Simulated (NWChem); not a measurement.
# Ionisation of C₂H₃F₂

```xyz
7

C      1.3602    -0.2418     0.2060
C     -0.1045    -0.0630     0.3078
F     -0.7495    -0.9023    -0.5391
F     -0.4539     1.2066    -0.0052
H      2.0203     0.6076     0.3865
H      1.7698    -1.2477     0.1022
H     -0.4935    -0.2695     1.3271
```
Charge 0, spin multiplicity 2.

All runs are NWChem calculations. All single points use one geometry, from UPBE0/def2-SVP, a minimum by its harmonic frequencies. It is one conformer; others weren't searched.

Basis set: def2-SVPD. The species with one electron less has spin multiplicity 1 and keeps the geometry of the parent. Δ marks differences of total energies (open shells unrestricted). −ε marks an orbital energy of the parent. That orbital need not have the symmetry of the hole or added electron in the Δ rows. That singlet is a closed-shell solution.

B3LYP has NWChem's definition, with VWN1-RPA local correlation. The structure started from a generated list of species. No SCF solution was tested for a lower state. Open-shell Hartree-Fock references start from PBE0 orbitals.

Order these methods by the first vertical ionisation energy they give, lowest first: −ε(alpha HOMO) of LDA (SVWN5), −ε(alpha HOMO) of B3LYP, −ε(alpha HOMO) of HF, ΔB3LYP, G0W0@PBE, G0W0@B3LYP.

−ε(alpha HOMO) of LDA (SVWN5) (6.00 eV), −ε(alpha HOMO) of B3LYP (7.13 eV), G0W0@PBE (9.14 eV), G0W0@B3LYP (9.51 eV), ΔB3LYP (10.17 eV), −ε(alpha HOMO) of HF (11.21 eV)
